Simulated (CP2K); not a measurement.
# C2H5FOSi (SMILES FC1CO[SiH2]1) at BLYP-D3(BJ)/DZVP-MOLOPT-SR-GTH (core potential)

What is the vertical ionisation energy of C2H5FOSi at BLYP-D3(BJ)/DZVP-MOLOPT-SR-GTH (core potential)? 

The results are computed with CP2K 2026.2.

2 further runs of the same task are left out: 2 set aside as unsound or not needed.

## (1) The molecule

C2H5FOSi: 10 atoms, total charge 0, spin state singlet. As SMILES, `FC1CO[SiH2]1`. The shape is that of a PBE0-D4/def2-TZVP optimisation.

Bond lengths: F1–C2 1.381 Å, C2–C3 1.541 Å, C3–O4 1.445 Å, C2–Si5 1.901 Å, O4–Si5 1.669 Å, C2–H6 1.092 Å, C3–H7 1.094 Å, C3–H8 1.093 Å, Si5–H9 1.486 Å, Si5–H10 1.485 Å. Some angles: F1–C2–C3 113.3°, F1–C2–Si5 118.4°, C3–C2–Si5 82.8°, C2–C3–O4 101.7°, C3–O4–Si5 94.5°, C2–Si5–O4 80.7°, F1–C2–H6 108.1°, C3–C2–H6 113.6°, Si5–C2–H6 118.8°, C2–C3–H7 110.5°.

## (2) The energy at BLYP-D3(BJ)/DZVP-MOLOPT-SR-GTH (core potential)

The input, mol.inp:

```
&GLOBAL
    PROJECT mol
    RUN_TYPE ENERGY
    PRINT_LEVEL MEDIUM
&END GLOBAL
&FORCE_EVAL
    METHOD QUICKSTEP
    &DFT
        BASIS_SET_FILE_NAME BASIS_MOLOPT
        POTENTIAL_FILE_NAME GTH_POTENTIALS
        CHARGE 0
        MULTIPLICITY 1
        &QS
            METHOD GPW
            EPS_DEFAULT 1.0E-10
        &END QS
        &MGRID
            CUTOFF 400
            REL_CUTOFF 50
            NGRIDS 4
        &END MGRID
        &POISSON
            PERIODIC NONE
            POISSON_SOLVER MULTIPOLE
        &END POISSON
        # self-consistent field
        &SCF
            SCF_GUESS ATOMIC
            EPS_SCF 1.0E-06
            MAX_SCF 30
            &OT ON
                MINIMIZER CG
                PRECONDITIONER FULL_ALL
            &END OT
            &OUTER_SCF
                EPS_SCF 1.0E-06
                MAX_SCF 8
            &END OUTER_SCF
        &END SCF
        &XC
            &XC_FUNCTIONAL BLYP
            &END XC_FUNCTIONAL
            &VDW_POTENTIAL
                POTENTIAL_TYPE PAIR_POTENTIAL
                &PAIR_POTENTIAL
                    TYPE DFTD3(BJ)
                    PARAMETER_FILE_NAME dftd3.dat
                    REFERENCE_FUNCTIONAL BLYP
                    R_CUTOFF 15
                &END PAIR_POTENTIAL
            &END VDW_POTENTIAL
        &END XC
        &PRINT
            &MOMENTS
                PERIODIC F
                REFERENCE COM
                MAX_MOMENT 1
            &END MOMENTS
            &MO_CUBES
                NLUMO 5
                NHOMO -1
                WRITE_CUBE F
            &END MO_CUBES
            &HIRSHFELD OFF
            &END HIRSHFELD
        &END PRINT
    &END DFT
    &SUBSYS
        # box in angstrom
        &CELL
            ABC [angstrom] 10.3 11 9.7
            PERIODIC NONE
        &END CELL
        &COORD
            SCALED T
            F    0.34221845   0.44950455   0.43952062
            C    0.43389806   0.47175000   0.54032474
            C    0.54717961   0.38023182   0.53892268
            O    0.65778155   0.45963182   0.52189175
            Si   0.56850000   0.58495000   0.50179897
            H    0.38395631   0.47714091   0.63938660
            H    0.53811165   0.31808636   0.45141753
            H    0.55786893   0.32793182   0.63404639
            H    0.59864563   0.68191364   0.60357216
            H    0.56946117   0.63724091   0.36061340
        &END COORD
        &KIND F
            BASIS_SET DZVP-MOLOPT-SR-GTH-q7
            POTENTIAL GTH-BLYP-q7
        &END KIND
        &KIND C
            BASIS_SET DZVP-MOLOPT-SR-GTH-q4
            POTENTIAL GTH-BLYP-q4
        &END KIND
        &KIND O
            BASIS_SET DZVP-MOLOPT-SR-GTH-q6
            POTENTIAL GTH-BLYP-q6
        &END KIND
        &KIND Si
            BASIS_SET DZVP-MOLOPT-SR-GTH-q4
            POTENTIAL GTH-BLYP-q4
        &END KIND
        &KIND H
            BASIS_SET DZVP-MOLOPT-SR-GTH-q1
            POTENTIAL GTH-BLYP-q1
        &END KIND
    &END SUBSYS
&END FORCE_EVAL
```

Started as:

```sh
$ OMP_NUM_THREADS=1 cp2k.psmp mol.inp > mol.out
```

The program printed, shortened:

```text
CP2K| version string:                                       CP2K version 2026.2
[...]
 GLOBAL| Method name                                                        CP2K
[...]
 GLOBAL| Run type                                                         ENERGY
[...]
 DFT| Spin restricted Kohn-Sham (RKS) calculation                            RKS
 DFT| Multiplicity                                                             1
[...]
 DFT| Charge                                                                   0
[...]
 FUNCTIONAL| BECKE88:
 FUNCTIONAL| LYP:
[...]
 QS| Method:                                                                 GPW
[...]
 QS| Density cutoff [a.u.]:                                                200.0
[...]
 QS| Relative density cutoff [a.u.]:                                        25.0
[...]
                             - Atoms:                                         10
[...]
                             - Spherical basis functions:                     90
[...]
 Number of electrons:                                                         30
[...]
     1 OT CG       0.15E+00    1.0     0.16708804       -55.5022874950 -5.55E+01
[...]
     3 OT CG       0.93E-01    1.2     0.00000064       -58.4362424382 -6.36E-10
  *** SCF run converged in     3 steps ***
[...]
  Overlap energy of the core charge distribution:               0.00000087840354
  Self energy of the core charge distribution:               -150.37209349846631
  Core Hamiltonian energy:                                     43.40368972412990
  Hartree energy:                                              63.17212000464949
  Exchange-correlation energy:                                -14.62437882543200
  Dispersion energy:                                           -0.01558072146708
  Total energy:                                               -58.43624243818247
[...]
                     Mulliken Population Analysis
 #  Atom  Element  Kind  Atomic population                           Net charge
       1     F        1          7.208351                             -0.208351
       2     C        2          4.024636                             -0.024636
       3     C        2          4.028189                             -0.028189
       4     O        3          6.360394                             -0.360394
       5     Si       4          3.679141                              0.320859
       6     H        5          0.923981                              0.076019
       7     H        5          0.918595                              0.081405
       8     H        5          0.923468                              0.076532
       9     H        5          0.967335                              0.032665
      10     H        5          0.965911                              0.034089
 # Total charge                             30.000000                 -0.000000
[...]
  Dipole moment [Debye]
    X= -0.2612072E+00 Y=  0.4056935E+00 Z=  0.1058730E+01  Total=      1.1634976
[...]
 HOMO - LUMO gap [eV] :    5.469636
 ENERGY| Total FORCE_EVAL ( QS ) energy [hartree]            -58.436242438182468
[...]
```

It took 56 s on 1 thread of Arm Neoverse V1, shared host; peak memory 0.85 GiB.

## (3) The doublet cation at the same level

The input, mol.inp:

```
&GLOBAL
 PROJECT_NAME mol
 RUN_TYPE ENERGY
 PRINT_LEVEL MEDIUM
&END GLOBAL

&FORCE_EVAL
 METHOD Quickstep
 &DFT
  BASIS_SET_FILE_NAME BASIS_MOLOPT
  POTENTIAL_FILE_NAME GTH_POTENTIALS
  CHARGE 1
  MULTIPLICITY 2
  SPIN_POLARIZED T
  &QS
   METHOD GPW
   EPS_DEFAULT 1.0E-10
  &END QS
  &MGRID
   CUTOFF 400
   REL_CUTOFF 50
   NGRIDS 4
  &END MGRID
  &POISSON
   PERIODIC NONE
   POISSON_SOLVER MULTIPOLE
  &END POISSON
  &SCF
   SCF_GUESS ATOMIC
   EPS_SCF 1.0E-05
   MAX_SCF 40
   &OT
    MINIMIZER DIIS
    PRECONDITIONER FULL_ALL
   &END OT
   &OUTER_SCF
    EPS_SCF 1.0E-05
    MAX_SCF 2
   &END OUTER_SCF
  &END SCF
  &XC
   &XC_FUNCTIONAL BLYP
   &END XC_FUNCTIONAL
   &VDW_POTENTIAL
    POTENTIAL_TYPE PAIR_POTENTIAL
    &PAIR_POTENTIAL
     TYPE DFTD3(BJ)
     PARAMETER_FILE_NAME dftd3.dat
     REFERENCE_FUNCTIONAL BLYP
     R_CUTOFF 15
    &END PAIR_POTENTIAL
   &END VDW_POTENTIAL
  &END XC
  &PRINT
   &MOMENTS
    PERIODIC F
    REFERENCE COM
    MAX_MOMENT 1
   &END MOMENTS
   &MO_CUBES
    NLUMO 2
    NHOMO -1
    WRITE_CUBE F
   &END MO_CUBES
   &HIRSHFELD OFF
   &END HIRSHFELD
  &END PRINT
 &END DFT
 &SUBSYS
  &CELL
   ABC 10.3 11 9.7
   PERIODIC NONE
  &END CELL
  &COORD
   F     -1.820400    -0.327800    -0.810900
   C     -0.876100    -0.083100     0.166900
   C      0.290700    -1.089800     0.153300
   O      1.429900    -0.216400    -0.011900
   Si     0.510300     1.162100    -0.206800
   H     -1.390500    -0.023800     1.127800
   H      0.197300    -1.773400    -0.695500
   H      0.400800    -1.665100     1.076000
   H      0.820800     2.228700     0.780400
   H      0.520200     1.737300    -1.576300
  &END COORD
  &TOPOLOGY
   &CENTER_COORDINATES
   &END CENTER_COORDINATES
  &END TOPOLOGY
  &KIND F
   BASIS_SET DZVP-MOLOPT-SR-GTH-q7
   POTENTIAL GTH-BLYP-q7
  &END KIND
  &KIND C
   BASIS_SET DZVP-MOLOPT-SR-GTH-q4
   POTENTIAL GTH-BLYP-q4
  &END KIND
  &KIND O
   BASIS_SET DZVP-MOLOPT-SR-GTH-q6
   POTENTIAL GTH-BLYP-q6
  &END KIND
  &KIND Si
   BASIS_SET DZVP-MOLOPT-SR-GTH-q4
   POTENTIAL GTH-BLYP-q4
  &END KIND
  &KIND H
   BASIS_SET DZVP-MOLOPT-SR-GTH-q1
   POTENTIAL GTH-BLYP-q1
  &END KIND
 &END SUBSYS
&END FORCE_EVAL
```

Started as:

```sh
$ OMP_NUM_THREADS=1 cp2k.psmp mol.inp > mol.out
```

The program printed, shortened:

```text
CP2K| version string:                                       CP2K version 2026.2
[...]
 GLOBAL| Method name                                                        CP2K
[...]
 GLOBAL| Run type                                                         ENERGY
[...]
 DFT| Spin unrestricted (spin-polarized) Kohn-Sham calculation               UKS
 DFT| Multiplicity                                                             2
[...]
 DFT| Charge                                                                   1
[...]
 FUNCTIONAL| BECKE88:
 FUNCTIONAL| LYP:
[...]
 QS| Method:                                                                 GPW
[...]
 QS| Density cutoff [a.u.]:                                                200.0
[...]
 QS| Relative density cutoff [a.u.]:                                        25.0
[...]
                             - Atoms:                                         10
[...]
                             - Spherical basis functions:                     90
[...]
 Number of electrons:                                                         15
[...]
     1 OT DIIS     0.15E+00    2.1     0.08588168       -55.2023351394 -5.52E+01
[...]
     7 OT DIIS     0.15E+00    2.2     0.00000570       -58.0794731058 -1.44E-07
  *** SCF run converged in     7 steps ***
[...]
  Overlap energy of the core charge distribution:               0.00000087840384
  Self energy of the core charge distribution:               -150.37209349846631
  Core Hamiltonian energy:                                     42.92984505238216
  Hartree energy:                                              63.62194694593834
  Exchange-correlation energy:                                -14.24359176267188
  Dispersion energy:                                           -0.01558072142491
  Total energy:                                               -58.07947310583874
[...]
  Dipole moment [Debye]
    X=  0.5202617E+00 Y=  0.5423344E+00 Z=  0.1268284E+01  Total=      1.4742265
[...]
 HOMO - LUMO gap [eV] :    0.210701
 ENERGY| Total FORCE_EVAL ( QS ) energy [hartree]            -58.079473105838744
[...]
```

It took 3.3 min on 1 thread of Arm Neoverse V1, shared host; peak memory 1.1 GiB.

## (4) Outcome

At BLYP-D3(BJ)/DZVP-MOLOPT-SR-GTH (core potential):

```
                                          quantity          value
                    singlet C2H5FOSi: total energy   -58.43624 Eh
                   singlet C2H5FOSi: dipole moment         1.16 D
                     singlet C2H5FOSi: HOMO energy       -6.50 eV
                     singlet C2H5FOSi: LUMO energy       -1.03 eV
                   singlet C2H5FOSi: HOMO–LUMO gap        5.47 eV
               singlet C2H5FOSi: dispersion energy  -40.91 kJ/mol
                      doublet cation: total energy   -58.07947 Eh
doublet cation: HOMO energy (highest over α and β)      -13.11 eV
 doublet cation: LUMO energy (lowest over α and β)      -12.90 eV
                 doublet cation: dispersion energy  -40.91 kJ/mol
                              doublet cation: ⟨S²⟩          0.753
vertical ionisation energy (to the doublet cation)       9.708 eV
```

Removing an electron at fixed nuclei costs 9.71 eV (937 kJ/mol). The negative HOMO energy of the first species, 6.50 eV, lies 3.21 eV below that difference.
